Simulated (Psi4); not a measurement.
**C2F6O (SMILES FC(F)(F)OC(F)(F)F): CAM-B3LYP/def2-SVP**

Aim: the vertical ionisation energy of C2F6O at CAM-B3LYP/def2-SVP, from 2 runs. 

Program for the calculation: Psi4 1.11.

## Step 1: The molecule

C2F6O has 9 atoms, charge 0, and is taken as a singlet. SMILES: `FC(F)(F)OC(F)(F)F`. The coordinates come from a PBE0-D4/def2-TZVP relaxation.

Bond lengths: F1–C2 1.316 Å, C2–F3 1.325 Å, C2–F4 1.324 Å, C2–O5 1.371 Å, O5–C6 1.371 Å, C6–F7 1.316 Å, C6–F8 1.324 Å, C6–F9 1.325 Å. Some angles: F1–C2–F3 109.4°, F1–C2–F4 108.9°, F1–C2–O5 106.5°, F3–C2–F4 108.3°, F3–C2–O5 112.3°, F4–C2–O5 111.4°, C2–O5–C6 120.1°, O5–C6–F7 106.5°, O5–C6–F8 111.4°, O5–C6–F9 112.3°.

## Step 2: Energy and forces at CAM-B3LYP/def2-SVP

c2f6o.json

```json
{
 "schema_name": "qcschema_input",
 "schema_version": 1,
 "molecule": {
  "schema_name": "qcschema_molecule",
  "schema_version": 2,
  "symbols": ["F", "C", "F", "F", "O", "C", "F", "F", "F"],
  "geometry": [3.92437535, -0.72661859, -1.88925369, 1.46975339, -0.81161847, -1.49492454, 0.30211052, 0.57315393, -3.22438299, 0.69424758, -3.17914295, -1.72917499, 1.07837221, 0.07857481, 0.90687957, -1.29058846, 0.82467648, 1.64559241, -1.25876547, 0.92052339, 4.13109249, -1.85213947, 3.09491786, 0.7555503, -3.06734675, -0.77444756, 0.89862146],
  "molecular_charge": 0,
  "molecular_multiplicity": 1,
  "fix_symmetry": "c1",
  "fix_com": true,
  "fix_orientation": true
 },
 "driver": "gradient",
 "model": {
  "method": "cam-b3lyp",
  "basis": "def2-SVP"
 },
 "keywords": {
  "puream": true,
  "e_convergence": 1e-09,
  "d_convergence": 1e-08,
  "scf_type": "pk",
  "dft_radial_points": 99,
  "dft_spherical_points": 590,
  "scf_properties": ["LOWDIN_CHARGES", "QUADRUPOLE", "WIBERG_LOWDIN_INDICES"]
 }
}
```

Launch:

```bash
$ psi4 --qcschema c2f6o.json -n 1 --memory 2200MB
```

stdout:

```text
[...]
  Running in c1 symmetry.
[...]
  Nuclear repulsion =  565.577163981826061
[...]
  Multiplicity = 1
[...]
  Nalpha       = 37
  Nbeta        = 37
[...]
    Number of basis functions: 126
[...]
   @RKS iter   1:  -749.52192556348234    5.69179e-02   6.70528e-03 DIIS/ADIIS
[...]
   @RKS iter  10:  -749.75988292273553   -2.63753e-11   7.04918e-09 DIIS
[...]
    Orbital Energies [Eh]
    ---------------------
    Doubly Occupied:
       1A    -24.833537     2A    -24.833460     3A    -24.828600
       4A    -24.828568     5A    -24.827499     6A    -24.827404
       7A    -19.314852     8A    -10.598234     9A    -10.598212
      10A     -1.447815    11A     -1.429875    12A     -1.335666
      13A     -1.333514    14A     -1.330218    15A     -1.327411
      16A     -1.218222    17A     -0.872785    18A     -0.784055
      19A     -0.753595    20A     -0.730673    21A     -0.727186
      22A     -0.707837    23A     -0.701381    24A     -0.625304
      25A     -0.588915    26A     -0.584383    27A     -0.578382
      28A     -0.574146    29A     -0.554270    30A     -0.554086
      31A     -0.537573    32A     -0.530051    33A     -0.528063
      34A     -0.514708    35A     -0.514091    36A     -0.502165
[...]
  @RKS Final Energy:  -749.75988292273553
   => Energetics <=
    Nuclear Repulsion Energy =            565.5771639818260610
    One-Electron Energy =               -2164.9662127622505068
    Two-Electron Energy =                 910.7201433614551433
    DFT Exchange-Correlation Energy =     -61.0909775037662541
    Empirical Dispersion Energy =           0.0000000000000000
    VV10 Nonlocal Energy =                  0.0000000000000000
    Total Energy =                       -749.7598829227355282
[...]
 Multipole Moments:
 ------------------------------------------------------------------------------------
     Multipole            Electronic (a.u.)      Nuclear  (a.u.)        Total (a.u.)
 ------------------------------------------------------------------------------------
 L = 1.  Multiply by 2.5417464519 to convert [e a0] to [Debye]
 Dipole X            :          1.5894591           -1.6156969           -0.0262378
 Dipole Y            :          0.1156605           -0.1175787           -0.0019182
 Dipole Z            :          1.3368198           -1.3588830           -0.0220632
 Magnitude           :                                                    0.0343349
 L = 2.  Multiply by 1.3450342976 to convert [e a0^2] to [Debye ang]
 Quadrupole XX       :       -340.4656428          305.8353507          -34.6302921
 Quadrupole XY       :         97.5093620          -97.4736339            0.0357282
[...]
  -Total Gradient:
     Atom            X                  Y                   Z
    ------   -----------------  -----------------  -----------------
       1        0.001469640783    -0.000056988026     0.000343743113
       2       -0.004889338087     0.002194335609     0.001103174537
       3        0.000270150055    -0.000008046761    -0.002434335197
       4        0.000565598336    -0.002009887826    -0.000822283755
       5        0.004791836034     0.000348011937     0.004023311641
       6        0.000450963343    -0.002519115052    -0.004835034855
       7        0.000577902274     0.000204753553     0.001382840123
       8       -0.000885795386     0.001991469483     0.000552539589
       9       -0.002348904797    -0.000144599168     0.000687659672
[...]
```

Wall time 50 s (1 thread of Intel Xeon Platinum 8375C at 2.90GHz (Ice Lake), shared host); peak memory 1.1 GiB.

## Step 3: The doublet cation, same level

c2f6o.inp

```
memory 2200 mb

molecule m {
  1 2
  F      3.92437535    -0.72661859    -1.88925369
  C      1.46975339    -0.81161847    -1.49492454
  F      0.30211052     0.57315393    -3.22438299
  F      0.69424758    -3.17914295    -1.72917499
  O      1.07837221     0.07857481     0.90687957
  C     -1.29058846     0.82467648     1.64559241
  F     -1.25876547     0.92052339     4.13109249
  F     -1.85213947     3.09491786     0.75555030
  F     -3.06734675    -0.77444756     0.89862146
  units au
  symmetry c1
  no_reorient
  no_com
}

set {
  basis def2-SVP
  reference uks
  puream true
  e_convergence 1e-09
  d_convergence 1e-08
  scf_type pk
  dft_radial_points 99
  dft_spherical_points 590
  maxiter 100
}

energy_value, wavefunction = gradient('cam-b3lyp', return_wfn=True)
oeprop(wavefunction, 'DIPOLE', 'QUADRUPOLE', 'MAYER_INDICES')
```

Launch:

```bash
$ psi4 -n 1 c2f6o.inp c2f6o.out
```

c2f6o.out:

```text
[...]
  Running in c1 symmetry.
[...]
  Nuclear repulsion =  565.577163981826061
[...]
  Multiplicity = 2
[...]
  Nalpha       = 37
  Nbeta        = 36
[...]
    Number of basis functions: 126
[...]
   @UKS iter   1:  -749.00954594318966    5.69298e-01   6.29217e-03 ADIIS/DIIS
[...]
   @UKS iter  20:  -749.23903299306244   -1.54614e-11   4.89192e-09 DIIS
[...]
   @S^2 Observed:                7.543873121E-01
[...]
    Orbital Energies [Eh]
    ---------------------
    Alpha Occupied:
       1A    -25.099815     2A    -25.099720     3A    -25.089052
       4A    -25.088974     5A    -25.072949     6A    -25.072917
       7A    -19.738721     8A    -10.868451     9A    -10.868426
      10A     -1.724603    11A     -1.684895    12A     -1.592094
      13A     -1.588269    14A     -1.583958    15A     -1.577349
      16A     -1.572687    17A     -1.191767    18A     -1.037836
      19A     -1.019009    20A     -1.008970    21A     -0.996008
      22A     -0.959228    23A     -0.945050    24A     -0.909047
      25A     -0.889983    26A     -0.839760    27A     -0.832554
      28A     -0.825477    29A     -0.821121    30A     -0.814738
      31A     -0.799879    32A     -0.785214    33A     -0.783679
      34A     -0.779025    35A     -0.769452    36A     -0.757500
[...]
  @UKS Final Energy:  -749.23903299306244
   => Energetics <=
    Nuclear Repulsion Energy =            565.5771639818260610
    One-Electron Energy =               -2145.3061268518167708
    Two-Electron Energy =                 891.2408436388950577
    DFT Exchange-Correlation Energy =     -60.7509137619667783
    Empirical Dispersion Energy =           0.0000000000000000
    VV10 Nonlocal Energy =                  0.0000000000000000
    Total Energy =                       -749.2390329930624375
[...]
  -Total Gradient:
     Atom            X                  Y                   Z
    ------   -----------------  -----------------  -----------------
       1        0.020557350655    -0.005425712731    -0.013797016694
       2       -0.042776750782     0.037150376298     0.113183957396
       3       -0.002960977623     0.002269240471    -0.029329452114
       4        0.001132110362    -0.019006325698    -0.024416440952
       5       -0.018011779665    -0.001318803339    -0.015155336164
       6        0.107147532714    -0.032453253802    -0.059046447556
       7       -0.010565570148     0.006150847247     0.022205949350
       8       -0.025409908408     0.017242027983     0.004000455529
       9       -0.029110789738    -0.004608520380     0.002355246233
[...]
 Multipole Moments:
 ------------------------------------------------------------------------------------
     Multipole            Electronic (a.u.)      Nuclear  (a.u.)        Total (a.u.)
 ------------------------------------------------------------------------------------
 L = 1.  Multiply by 2.5417464519 to convert [e a0] to [Debye]
 Dipole X            :          1.8600191           -1.6156969            0.2443222
 Dipole Y            :          0.1354165           -0.1175787            0.0178377
 Dipole Z            :          1.5643691           -1.3588830            0.2054861
 Magnitude           :                                                    0.3197437
 L = 2.  Multiply by 1.3450342976 to convert [e a0^2] to [Debye ang]
 Quadrupole XX       :       -335.5013796          305.8353507          -29.6660289
 Quadrupole XY       :         96.3460210          -97.4736339           -1.1276129
[...]
```

It took 1.7 min on 1 thread of Intel Xeon Platinum 8375C at 2.90GHz (Ice Lake), shared host; peak memory 1.1 GiB.

## Step 4: Outcome

Level: CAM-B3LYP/def2-SVP.

| quantity | value |
| --- | --- |
| singlet C2F6O: total energy | -749.75988 Eh |
| singlet C2F6O: dipole moment | 0.09 D |
| singlet C2F6O: HOMO energy | -12.77 eV |
| singlet C2F6O: LUMO energy | 5.20 eV |
| singlet C2F6O: HOMO–LUMO gap | 17.97 eV |
| singlet C2F6O: largest force on an atom | 0.322 eV/Å |
| doublet cation: total energy | -749.23903 Eh |
| doublet cation: HOMO energy (highest over α and β) | -20.48 eV |
| doublet cation: LUMO energy (lowest over α and β) | -15.55 eV |
| doublet cation: ⟨S²⟩ | 0.754 |
| doublet cation: largest force on an atom | 6.509 eV/Å |
| vertical ionisation energy (to the doublet cation) | 14.173 eV |

In words: Removing an electron at fixed nuclei costs 14.17 eV (1367 kJ/mol). The largest force (singlet C2F6O) is 0.32 eV/Å: the shape isn't a stationary point for this species at this level. −ε(HOMO) before ionisation, 12.77 eV, is 1.41 eV below this ionisation energy.
